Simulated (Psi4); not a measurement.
# [Te2]− at UHF/3-21G

What is the electrostatic solvation energy at fixed shape (ddCOSMO, n-heptane) of [Te2]− at UHF/3-21G? Input form: a Python script.

Program for the calculation: Psi4 1.11.

3 further runs of the same task are left out: 2 that didn't finish, 1 set aside as unsound or not needed.

## Step 1: The structure to begin with

The species is [Te2]− (2 atoms), meant as a doublet with charge -1. Geometry: a GFN2-xTB relaxation, a rough one for these elements and not checked as a minimum.

Bond lengths: Te1–Te2 2.730 Å.

## Step 2: Energy and one-electron properties at UHF/3-21G

job.py

```python
import psi4

psi4.set_memory('1600 MB')
psi4.set_num_threads(1)
psi4.set_output_file('te2.out', False)

molecule = psi4.geometry("""
-1 2
Te     1.89790864     0.64530368     1.62338812
Te    -1.89790864    -0.64530368    -1.62338812
units bohr
symmetry c1
""")

psi4.set_options({
    'basis': '3-21G',
    'reference': 'uhf',
    'scf_type': 'pk',
})

E, wfn = psi4.energy('hf', return_wfn=True)
psi4.oeprop(wfn, 'DIPOLE', 'MBIS_CHARGES', 'NO_OCCUPATIONS', title='HF')
print(f'hf energy: {E:.10f} Eh')
for k, v in sorted(psi4.core.scalar_variables().items()):
    print(f'{k:45s} {v:18.10f}')
```

Run with:

```sh
python job.py
```

te2.out:

```text
[...]
  Running in c1 symmetry.
[...]
  Nuclear repulsion =  524.130898783471480
[...]
  Multiplicity = 2
[...]
  Nalpha       = 53
  Nbeta        = 52
[...]
    Number of basis functions: 66
[...]
   @UHF iter   1: -13166.26460799926463   -6.42967e+00   9.71451e-03 DIIS/ADIIS
[...]
   @UHF iter   7: -13166.46395620737167   -1.21072e-08   1.57488e-07 DIIS
[...]
   @S^2 Observed:                7.553353687E-01
[...]
    Orbital Energies [Eh]
    ---------------------
    Alpha Occupied:
       1A   -1124.146847     2A   -1124.146152     3A   -171.710149
       4A   -171.709995     5A   -160.263073     6A   -160.262997
       7A   -160.262384     8A   -160.262032     9A   -160.261403
      10A   -160.261327    11A    -35.445450    12A    -35.445449
      13A    -30.516245    14A    -30.516229    15A    -30.516121
      16A    -30.516043    17A    -30.512074    18A    -30.512058
      19A    -22.186574    20A    -22.186271    21A    -22.186242
      22A    -22.186188    23A    -22.183563    24A    -22.183534
      25A    -22.182499    26A    -22.182498    27A    -22.181900
      28A    -22.181836    29A     -6.450468    30A     -6.450416
      31A     -4.674233    32A     -4.673825    33A     -4.671953
      34A     -4.671906    35A     -4.660983    36A     -4.660935
[...]
  @UHF Final Energy: -13166.46395620737167
   => Energetics <=
    Nuclear Repulsion Energy =            524.1308987834714799
    One-Electron Energy =              -19200.8770394324455992
    Two-Electron Energy =                5510.2821844416030217
    Total Energy =                     -13166.4639562073716661
  UHF NO Occupations:
  HONO-2 :   51  A 1.9996070
  HONO-1 :   52  A 1.9978129
[...]
 Multipole Moments:
 ------------------------------------------------------------------------------------
     Multipole            Electronic (a.u.)      Nuclear  (a.u.)        Total (a.u.)
 ------------------------------------------------------------------------------------
 L = 1.  Multiply by 2.5417464519 to convert [e a0] to [Debye]
 Dipole X            :         -0.0000000            0.0000000           -0.0000000
 Dipole Y            :         -0.0000000            0.0000000           -0.0000000
 Dipole Z            :         -0.0000000            0.0000000           -0.0000000
 Magnitude           :                                                    0.0000000
[...]
```

On the terminal:

```text
hf energy: -13166.4639562074 Eh
CURRENT ENERGY                                 -13166.4639562074
CURRENT REFERENCE ENERGY                       -13166.4639562074
DD SOLVATION ENERGY                                 0.0000000000
HF KINETIC ENERGY                               13128.6655875773
HF POTENTIAL ENERGY                            -26295.1295437847
HF TOTAL ENERGY                                -13166.4639562074
HF VIRIAL RATIO                                     2.0028790716
NUCLEAR REPULSION ENERGY                          524.1308987835
ONE-ELECTRON ENERGY                            -19200.8770394324
PCM POLARIZATION ENERGY                             0.0000000000
PE ENERGY                                           0.0000000000
SCF ITERATION ENERGY                           -13166.4639562074
SCF ITERATIONS                                      7.0000000000
SCF TOTAL ENERGY                               -13166.4639562074
TWO-ELECTRON ENERGY                              5510.2821844416
```

Run time: 33 s. Hardware: 1 thread of Intel Xeon at 2.50GHz (Skylake/Cascade Lake), shared host; peak memory 0.21 GiB.

Atomic charges (e):

```
atom    MBIS
 Te1  -0.500
 Te2  -0.500
```

## Step 3: Energy and one-electron properties at UHF/3-21G (ddCOSMO n-heptane)

te2.py

```python
import psi4

psi4.set_memory(1600000000)
psi4.set_num_threads(1)
psi4.set_output_file('psi4.out', False)

molecule = psi4.geometry("""
-1 2
Te     1.004330     0.341480     0.859060
Te    -1.004330    -0.341480    -0.859060
symmetry c1
""")

options = {'basis': '3-21G', 'reference': 'uhf', 'scf_type': 'pk', 'ddx': True, 'ddx_model': 'cosmo', 'ddx_solvent': 'heptane', 'ddx_radii_set': 'uff'}
psi4.set_options(options)

e_tot, wfn = psi4.energy("hf", molecule=molecule, return_wfn=True)
psi4.oeprop(wfn, "DIPOLE", "MBIS_CHARGES", "NO_OCCUPATIONS")
print(f'total energy {e_tot:.8f} hartree = {e_tot * 27.211386:.5f} eV')
```

Run with:

```sh
python te2.py
```

psi4.out:

```text
[...]
  Running in c1 symmetry.
[...]
  Nuclear repulsion =  524.130898299942601
[...]
  Multiplicity = 2
[...]
  Nalpha       = 53
  Nbeta        = 52
[...]
    Number of basis functions: 66
[...]
   @UHF iter   1: -13166.30789120973532   -6.47301e+00   9.70597e-03 DIIS/ADIIS
[...]
   @UHF iter   7: -13166.50653026719010   -1.30021e-08   1.61041e-07 DIIS
[...]
   @S^2 Observed:                7.553364307E-01
[...]
    Orbital Energies [Eh]
    ---------------------
    Alpha Occupied:
       1A   -1124.230191     2A   -1124.229496     3A   -171.793366
       4A   -171.793212     5A   -160.346180     6A   -160.346104
       7A   -160.345491     8A   -160.345138     9A   -160.344517
      10A   -160.344440    11A    -35.528660    12A    -35.528659
      13A    -30.599406    14A    -30.599390    15A    -30.599288
      16A    -30.599210    17A    -30.595293    18A    -30.595276
      19A    -22.269718    20A    -22.269411    21A    -22.269382
      22A    -22.269331    23A    -22.266758    24A    -22.266729
      25A    -22.265682    26A    -22.265682    27A    -22.265101
      28A    -22.265039    29A     -6.533792    30A     -6.533740
      31A     -4.757430    32A     -4.757023    33A     -4.755190
      34A     -4.755143    35A     -4.744468    36A     -4.744420
[...]
  @UHF Final Energy: -13166.50653026719010
   => Energetics <=
    Nuclear Repulsion Energy =            524.1308982999426007
    One-Electron Energy =              -19200.9942757294702460
    Two-Electron Energy =                5510.3994661864717273
    DD Solvation Energy =                 -0.0426190241358071
    Total Energy =                     -13166.5065302671919198
  UHF NO Occupations:
  HONO-2 :   51  A 1.9996191
[...]
 Multipole Moments:
 ------------------------------------------------------------------------------------
     Multipole            Electronic (a.u.)      Nuclear  (a.u.)        Total (a.u.)
 ------------------------------------------------------------------------------------
 L = 1.  Multiply by 2.5417464519 to convert [e a0] to [Debye]
 Dipole X            :          0.0000000            0.0000000            0.0000000
 Dipole Y            :          0.0000000            0.0000000            0.0000000
 Dipole Z            :         -0.0000000            0.0000000           -0.0000000
 Magnitude           :                                                    0.0000000
[...]
```

Standard output:

```text
total energy -13166.50653027 hartree = -358278.89147 eV
```

Run time: 43 s. Hardware: 1 thread of Intel Xeon at 2.50GHz (Skylake/Cascade Lake), shared host; peak memory 0.23 GiB.

Atomic charges (e):

```csv
atom,MBIS
Te1,-0.500
Te2,-0.500
```

## Step 4: Outcome

Level: UHF/3-21G.

| quantity | value |
| --- | --- |
| gas phase: total energy | -13166.46396 Eh |
| gas phase: HOMO energy (highest over α and β) | -2.00 eV |
| gas phase: LUMO energy (lowest over α and β) | 4.15 eV |
| gas phase: ⟨S²⟩ | 0.755 |
| ddCOSMO, n-heptane: total energy | -13166.50653 Eh |
| ddCOSMO, n-heptane: HOMO energy (highest over α and β) | -4.31 eV |
| ddCOSMO, n-heptane: LUMO energy (lowest over α and β) | 1.90 eV |
| ddCOSMO, n-heptane: solvent term in the energy | -111.9 kJ/mol |
| ddCOSMO, n-heptane: ⟨S²⟩ | 0.755 |
| energy change from gas to solvent at fixed shape | -1.158 eV |

What this shows: The solvent model (ddCOSMO, n-heptane) lowers the energy by 1.16 eV (−27 kcal/mol) at the same shape. It holds the electrostatic part alone, without cavity or dispersion terms. Relativity is left out (gas phase) although the molecule holds a heavy atom. Relativity is left out (ddCOSMO, n-heptane) although the molecule holds a heavy atom.
